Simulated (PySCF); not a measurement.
# C₂H₁₀BO₂P: a tour of settings

Which settings matter for C₂H₁₀BO₂P (`C[O+](C)[B@H-](O)P`), and how do bad ones show?

The runs use PySCF 2.14.0, with density-fitted response routines of our own; the level of theory stands in each step. All values are computed, except where a source is named. Atoms are numbered from 0 throughout.

**1. The starting structure**

16 atoms, charge 0, multiplicity 1; geometry from: GFN2-xTB.

Bonds of the start (Å): C0–O1 1.41, O1–C2 1.41, B3–O4 1.34, B3–P5 1.93, C0–H6 1.10, C0–H7 1.10, C0–H8 1.09, C2–H9 1.10, C2–H10 1.09, C2–H11 1.10, B3–H12 1.18, O4–H13 0.96, P5–H14 1.38, P5–H15 1.38.

The optimised geometry no longer has the bonds of the starting formula, so what follows describes that rearranged structure.

**2. Shielding tensors: PBE0/pcSseg-1**

The job: settings as JSON, then the geometry in Å.

```
{"job": {"kind": "nmr", "xc": "PBE0", "basis": "pcSseg-1"}, "charge": 0, "multiplicity": 1}
C     -0.860881    -1.295684    -0.663804
O     -0.823154     0.113462    -0.606271
C     -1.729251     0.636490     0.339193
B      1.246535     0.774285    -0.163626
O      1.842103     0.161355    -1.200181
P      1.388521    -0.131364     1.534316
H     -1.848489    -1.636954    -0.993780
H     -0.631592    -1.734690     0.314634
H     -0.102603    -1.602002    -1.381331
H     -1.475140     0.302735     1.351806
H     -1.650729     1.720027     0.284873
H     -2.752527     0.326835     0.099647
H      0.921269     1.909338    -0.190372
H      1.810630     0.612086    -2.044222
H      2.215673     0.803235     2.128038
H      2.442038    -0.950210     1.179669
```

Level: GIAO PBE0/pcSseg-1 NMR shielding, non-relativistic, gas phase.

Run with:

```
OMP_NUM_THREADS=1 python probes_run.py task.json out
```

This one command runs all jobs of the session in turn.

The log of the run:

```text
coarse grid: 13256 points
cycle   1  E = -598.2692556915  dE =  4.453e-01  |g| = 7.318e-01  |ddm| = 3.226e+00
cycle   2  E = -598.1568223019  dE =  1.124e-01  |g| = 1.079e+00  |ddm| = 1.700e+00
cycle   3  E = -598.3672486222  dE = -2.104e-01  |g| = 7.627e-02  |ddm| = 1.159e+00
cycle   4  E = -598.3684059854  dE = -1.157e-03  |g| = 2.569e-02  |ddm| = 9.214e-02
cycle   5  E = -598.3685652775  dE = -1.593e-04  |g| = 7.252e-03  |ddm| = 3.322e-02
cycle   6  E = -598.3685755181  dE = -1.024e-05  |g| = 3.426e-03  |ddm| = 8.883e-03
cycle   7  E = -598.3685775010  dE = -1.983e-06  |g| = 5.619e-04  |ddm| = 2.546e-03
final grid: 121688 points
cycle   8  E = -598.4234398684  dE = -4.307e-05  |g| = 1.201e-02  |ddm| = 2.643e-02
cycle   9  E = -598.4234178440  dE =  2.202e-05  |g| = 1.666e-02  |ddm| = 1.563e-02
cycle  10  E = -598.4234671311  dE = -4.929e-05  |g| = 1.547e-03  |ddm| = 9.453e-03
cycle  11  E = -598.4234676661  dE = -5.351e-07  |g| = 1.850e-04  |ddm| = 1.496e-03
cycle  12  E = -598.4234676721  dE = -6.011e-09  |g| = 1.031e-04  |ddm| = 2.607e-04
cycle  13  E = -598.4234676740  dE = -1.828e-09  |g| = 3.103e-05  |ddm| = 1.011e-04
cycle  14  E = -598.4234676741  dE = -1.731e-10  |g| = 4.981e-06  |ddm| = 2.739e-05
converged SCF energy = -598.4234676741

GIAO shielding tensors (ppm)
atom      isotropic    diamagn.    paramagn.     s11        s22        s33       span
  0 C      129.555     247.600    -118.045    100.561    103.440    184.663     84.102
  1 O      324.475     398.433     -73.958    299.161    321.948    352.317     53.156
  2 C      126.838     246.465    -119.627     98.964    100.138    181.412     82.448
  3 B       58.985     192.944    -133.958     18.506     52.644    105.807     87.301
  4 O      187.138     386.478    -199.341     89.389    160.565    311.458    222.070
  5 P      565.206     969.206    -404.000    492.975    567.669    634.973    141.998
  6 H       28.707      29.505      -0.798     24.754     26.369     34.999     10.246
  7 H       28.392      30.916      -2.524     23.709     29.085     32.382      8.673
  8 H       27.994      30.943      -2.949     23.697     26.893     33.391      9.694
  9 H       28.068      30.215      -2.147     23.334     28.665     32.205      8.871
 10 H       28.349      30.384      -2.035     24.630     25.611     34.807     10.177
 11 H       28.658      29.106      -0.447     24.789     26.178     35.009     10.220
 12 H       26.321      32.550      -6.230     23.065     27.006     28.890      5.825
 13 H       27.004      31.238      -4.233     21.135     23.052     36.826     15.691
 14 H       30.492      30.332       0.160     25.724     27.360     38.393     12.669
 15 H       30.406      31.064      -0.658     25.529     28.062     37.626     12.097
```

Wall time 24 s (1 thread of Arm Neoverse V1, shared host).

Shifts follow as δ = σ(reference) − σ, with reference shieldings (ppm) from runs at the same level and on the same kind of geometry: 1H TMS 31.72, 13C TMS 186.9, 17O H2O 336.1, 31P H3PO4 318.4, 11B BF3·OEt2 100.1. The references are single molecules in the gas phase, so shifts against H2O, NH3, PH3, H3PO4 or CFCl3 are not on the usual liquid scales and can be off by tens of ppm. Each atom is listed at this fixed geometry, with no averaging over motion; a spectrum would average atoms that exchange fast.

| atoms | σ (ppm) | δ (ppm) |
| --- | --- | --- |
| C2 | 126.8 | 60.1 |
| C0 | 129.6 | 57.4 |
| H12 | 26.32 | 5.40 |
| H13 | 27.00 | 4.71 |
| H8 | 27.99 | 3.72 |
| H9 | 28.07 | 3.65 |
| H10 | 28.35 | 3.37 |
| H7 | 28.39 | 3.32 |
| H11 | 28.66 | 3.06 |
| H6 | 28.71 | 3.01 |
| H15 | 30.41 | 1.31 |
| H14 | 30.49 | 1.22 |
| O4 | 187.1 | 148.9 |
| O1 | 324.5 | 11.6 |
| B3 | 59.0 | 41.1 |
| P5 | 565.2 | -246.8 |

The run also stored atomic charges by several schemes (e):

```
atoms  Mulliken    IAO  Hirshfeld  ESP fit
   C0     -0.05  -0.21      -0.04    -0.17
   O1     -0.54  -0.32      -0.08    -0.26
   C2     -0.04  -0.21      -0.04    -0.08
   B3      0.25   0.09       0.11     0.40
   O4     -0.40  -0.53      -0.24    -0.63
   P5     -0.22  -0.01      -0.02    -0.44
```

Mayer bond orders: C0–O1 0.90, O1–C2 0.90, O1–B3 0.14, B3–O4 1.25, B3–P5 1.00.

Orbitals, density, ELF and potential are computed afterwards from the orbital file.

Frontier orbitals at PBE0/pcSseg-1, with the share of their density that lies nearest to each atom:

```csv
orbital,energy (eV),lies on
HOMO,-6.70,"P5 57 %; B3 11 %; H14, H15 about 7 % each"
LUMO,0.98,"B3 37 %; H12, H14 about 10 % each; O4 10 %"
```

ELF in a plane through or near 4 of the atoms.

Ten even steps from ' ' (0.00) to '@' (1.00):
```
                                                        
                                                        
                                                        
                                                        
          --**++--              ....                    
        ##@@@@@@%%--....      **%%%%**..                
      ..%%@@@@@@@@++----::    %%@@@@%%--::++==..        
      ..**%%@@@@%%++++**++    ##@@@@%%++##@@@@++        
        ..::--++++++##%%**    ..==++++**%%@@@@++        
            ..==**%%%%%%++    ..........--==--..        
            ..::--**####::  ..::--::..                  
                    ....    ..====--++####==            
                          ..==++**==@@@@@@@@%%..        
                  ....    **@@@@##**@@@@@@@@%%..        
                  ..      @@@@@@@@**++@@@@@@==          
                          %%@@@@@@==  ..::..            
                          ::++##==..                    
                                                        
                                                        
                                                        
```
The map spans 10.4 Å across and 9.3 Å up, centred on the molecule. Atoms in the plane (x, y in Å): C0 (1.1, -1.2), H6 (2.2, -1.4), H8 (0.6, -2.0), H9 (1.2, 1.5).

log10 of the density (e/Å³) in the same plane.

Values, 10 rows by 14 columns:
```
-4.0 -4.0 -4.0 -4.0 -4.0 -4.0 -4.0 -4.0 -4.0 -4.0 -4.0 -4.0 -4.0 -4.0
-4.0 -4.0 -3.7 -3.3 -3.2 -3.4 -3.7 -3.7 -3.3 -3.4 -3.9 -4.0 -4.0 -4.0
-4.0 -3.6 -2.5 -1.9 -1.9 -2.2 -2.4 -2.4 -1.8 -1.9 -2.5 -3.3 -4.0 -4.0
-4.0 -3.0 -1.6 -0.6 -0.5 -0.9 -1.2 -1.3  0.0 -0.3 -1.0 -1.8 -2.9 -4.0
-4.0 -3.1 -1.8 -0.9 -0.3  0.0 -0.6 -1.2 -0.4 -0.3 -0.6 -1.4 -2.6 -3.8
-4.0 -3.3 -2.1 -1.3 -0.6 -0.4 -0.9 -0.9 -0.2 -0.7 -1.3 -2.1 -3.0 -4.0
-4.0 -3.9 -2.7 -1.9 -1.4 -1.3 -1.5 -0.5  1.6  0.3 -0.1 -1.7 -3.0 -4.0
-4.0 -4.0 -3.6 -2.7 -2.0 -1.9 -1.7 -0.4 -0.2 -0.6 -0.9 -2.1 -3.4 -4.0
-4.0 -4.0 -4.0 -4.0 -3.9 -3.4 -2.8 -1.9 -1.8 -2.3 -2.7 -3.5 -4.0 -4.0
-4.0 -4.0 -4.0 -4.0 -4.0 -4.0 -4.0 -3.9 -3.8 -4.0 -4.0 -4.0 -4.0 -4.0
```
The map spans 10.4 Å across and 9.3 Å up, centred on the molecule. Atoms in the plane (x, y in Å): C0 (1.1, -1.2), H6 (2.2, -1.4), H8 (0.6, -2.0), H9 (1.2, 1.5).

On the surface of density 0.002 e/bohr³ the electrostatic potential runs from -1.26 V near O4 to 2.01 V near H13.

**3. Excited states and response: PBE0/def2-SVPD**

The job, as its differences from that of step 2:

```diff
@@ -1,2 +1,2 @@
-{"job": {"kind": "nmr", "xc": "PBE0", "basis": "pcSseg-1"}, "charge": 0, "multiplicity": 1}
+{"job": {"kind": "uv", "xc": "PBE0", "basis": "def2-SVPD", "nstates": 6, "ntriplets": 2}, "charge": 0, "multiplicity": 1}
 C     -0.860881    -1.295684    -0.663804
```

Level: TDDFT PBE0/def2-SVPD, vertical, gas phase, core orbitals frozen in the response.

The log of the run:

```text
coarse grid: 13256 points
cycle   1  E = -598.0094654118  dE =  4.005e-01  |g| = 6.924e-01  |ddm| = 5.056e+00
cycle   2  E = -597.8852899305  dE =  1.242e-01  |g| = 1.065e+00  |ddm| = 1.939e+00
cycle   3  E = -598.1038421182  dE = -2.186e-01  |g| = 6.904e-02  |ddm| = 1.093e+00
cycle   4  E = -598.1048443191  dE = -1.002e-03  |g| = 2.207e-02  |ddm| = 1.345e-01
cycle   5  E = -598.1049762925  dE = -1.320e-04  |g| = 6.374e-03  |ddm| = 5.123e-02
cycle   6  E = -598.1049871438  dE = -1.085e-05  |g| = 1.874e-03  |ddm| = 1.333e-02
cycle   7  E = -598.1049879087  dE = -7.648e-07  |g| = 6.753e-04  |ddm| = 2.844e-03
final grid: 121688 points
cycle   8  E = -598.1893495459  dE = -5.407e-05  |g| = 1.105e-02  |ddm| = 1.246e-01
cycle   9  E = -598.1893284411  dE =  2.110e-05  |g| = 1.563e-02  |ddm| = 2.790e-02
cycle  10  E = -598.1893741620  dE = -4.572e-05  |g| = 1.542e-03  |ddm| = 1.487e-02
cycle  11  E = -598.1893747268  dE = -5.648e-07  |g| = 2.433e-04  |ddm| = 2.150e-03
cycle  12  E = -598.1893747384  dE = -1.165e-08  |g| = 1.172e-04  |ddm| = 4.862e-04
cycle  13  E = -598.1893747411  dE = -2.687e-09  |g| = 3.528e-05  |ddm| = 1.690e-04
cycle  14  E = -598.1893747414  dE = -2.449e-10  |g| = 6.235e-06  |ddm| = 5.458e-05
converged SCF energy = -598.1893747414

Static polarisability (au): isotropic 78.924, principal 73.972 78.287 84.513

Singlet excitations
state   eV       nm        f      main configurations
  1   6.0333    205.5   0.01918   H->L 0.93
  2   6.2307    199.0   0.03621   H->L+1 0.87
  3   6.5669    188.8   0.03761   H->L+2 0.58, H->L+3 0.22, H->L+5 0.08
  4   6.9238    179.1   0.04159   H->L+3 0.46, H->L+4 0.28, H->L+2 0.18
  5   7.1262    174.0   0.00337   H->L+4 0.65, H->L+3 0.18, H->L+2 0.12
  6   7.2874    170.1   0.05007   H->L+5 0.79

Triplet excitations (Tamm-Dancoff, eV): 5.3975 5.5710
```

Run time: 35 s. Hardware: 1 thread of Arm Neoverse V1, shared host; peak memory 0.86 GiB.

The orbitals next to the gap, with their largest atomic shares:

```csv
orbital,eV,atoms
HOMO−3,-9.51,"O1 40 %, O4 18 %, C2 10 %"
HOMO−2,-8.38,"P5 27 %, B3 23 %, O4 18 %"
HOMO−1,-8.15,"O1 56 %, C2 8 %, C0 8 %"
HOMO,-6.73,"P5 59 %, B3 13 %, O4 7 %"
LUMO,0.32,"B3 31 %, O4 19 %, H13 13 %"
LUMO+1,0.77,"B3 34 %, P5 17 %, O4 14 %"
LUMO+2,0.95,"C2 18 %, H11 12 %, P5 12 %"
```

With each of the 6 states as a Gaussian band of 0.4 eV half-width at 1/e, the curve within the window shown has maxima at 177 nm (ε 3,500) L/(mol cm). Beyond the last state computed it falls off for lack of states. The curve at chosen wavelengths:

| nm | ε (L/mol/cm) |
| --- | --- |
| 163 | 1301 |
| 166 | 2096 |
| 168 | 2591 |
| 171 | 3141 |
| 173 | 3351 |
| 176 | 3466 |
| 178 | 3455 |
| 181 | 3382 |
| 183 | 3329 |
| 186 | 3267 |
| 189 | 3229 |
| 191 | 3205 |
| 194 | 3145 |
| 196 | 3070 |
| 199 | 2880 |
| 201 | 2696 |
| 204 | 2341 |
| 207 | 1925 |
| 209 | 1637 |
| 212 | 1223 |
| 214 | 976 |
| 217 | 664 |
| 219 | 499 |
| 222 | 311 |
| 224 | 221 |
| 227 | 128 |

Leading natural transition orbitals of singlet state 6: the hole lies on P5 56 %; B3 12 %; H14, H15 about 8 % each; the particle on H10, H12, H15 about 14 % each; H8 11 %; H7, H13 about 7 % each.

Leading natural transition orbitals of singlet state 1: the hole lies on P5 54 %; B3 13 %; H14, H15 about 7 % each; the particle on H13 32 %; H12, H14 about 12 % each; P5 7 %.

Ground-state properties from the same run:

```
           property  computed
  dipole moment (D)      2.33
polarisability (Å³)     11.70
 HOMO–LUMO gap (eV)      7.06
      −ε(HOMO) (eV)      6.73
```

**4. Shielding tensors: PBE0/pcseg-1**

The job, as its differences from that of step 3:

```diff
@@ -1,4 +1,4 @@
-{"job": {"kind": "uv", "xc": "PBE0", "basis": "def2-SVPD", "nstates": 6, "ntriplets": 2}, "charge": 0, "multiplicity": 1}
+{"job": {"kind": "nmr", "xc": "PBE0", "basis": "pcseg-1", "pop": true, "scf": {"diis": false, "max_cycle": 55}}, "charge": 0, "multiplicity": 1}
 C     -0.860881    -1.295684    -0.663804
-O     -0.823154     0.113462    -0.606271
+O     -0.830699    -0.168367    -0.617778
 C     -1.729251     0.636490     0.339193
```

Level: GIAO PBE0/pcseg-1 NMR shielding, non-relativistic, gas phase.

The log of the run:

```text
final grid: 121688 points
cycle   1  E = -598.1817244346  dE =  9.107e-01  |g| = 7.380e-01  |ddm| = 3.658e+00
cycle   2  E = -598.0379271328  dE =  1.438e-01  |g| = 1.140e+00  |ddm| = 1.876e+00
cycle   3  E = -597.7600312194  dE =  2.779e-01  |g| = 1.673e+00  |ddm| = 2.399e+00
cycle   4  E = -596.4543454066  dE =  1.306e+00  |g| = 2.943e+00  |ddm| = 5.728e+00
cycle   5  E = -594.9837275762  dE =  1.471e+00  |g| = 3.967e+00  |ddm| = 6.692e+00
cycle   6  E = -575.9985541788  dE =  1.899e+01  |g| = 6.892e+00  |ddm| = 2.672e+01
cycle   7  E = -531.6753796741  dE =  4.432e+01  |g| = 1.178e+01  |ddm| = 2.978e+01
cycle   8  E = -493.9111925012  dE =  3.776e+01  |g| = 9.601e+00  |ddm| = 2.955e+01
cycle   9  E = -415.5713547006  dE =  7.834e+01  |g| = 1.607e+01  |ddm| = 3.205e+01
cycle  10  E = -472.6730099032  dE = -5.710e+01  |g| = 8.640e+00  |ddm| = 5.416e+01
[... 35 cycles left out ...]
cycle  46  E = -374.2149868551  dE = -1.324e+02  |g| = 1.013e+01  |ddm| = 4.458e+01
cycle  47  E = -241.7739862617  dE =  1.324e+02  |g| = 1.702e+01  |ddm| = 4.458e+01
cycle  48  E = -374.2149868551  dE = -1.324e+02  |g| = 1.013e+01  |ddm| = 4.458e+01
cycle  49  E = -241.7739862617  dE =  1.324e+02  |g| = 1.702e+01  |ddm| = 4.458e+01
cycle  50  E = -374.2149868551  dE = -1.324e+02  |g| = 1.013e+01  |ddm| = 4.458e+01
cycle  51  E = -241.7739862617  dE =  1.324e+02  |g| = 1.702e+01  |ddm| = 4.458e+01
cycle  52  E = -374.2149868551  dE = -1.324e+02  |g| = 1.013e+01  |ddm| = 4.458e+01
cycle  53  E = -241.7739862617  dE =  1.324e+02  |g| = 1.702e+01  |ddm| = 4.458e+01
cycle  54  E = -374.2149868551  dE = -1.324e+02  |g| = 1.013e+01  |ddm| = 4.458e+01
cycle  55  E = -241.7739862617  dE =  1.324e+02  |g| = 1.702e+01  |ddm| = 4.458e+01
SCF not converged, last energy = -241.7739862617
```

Run time: 33 s. Hardware: 1 thread of Arm Neoverse V1, shared host.

Diagnosis: The SCF swings between two densities 132.44 Eh apart: plain iteration without DIIS overshoots. Besides, a bond was squeezed in this input. Cure: turn DIIS on, and undo the other change. Numbers printed on the way are no properties of the molecule.

[end of part 1 of 3]
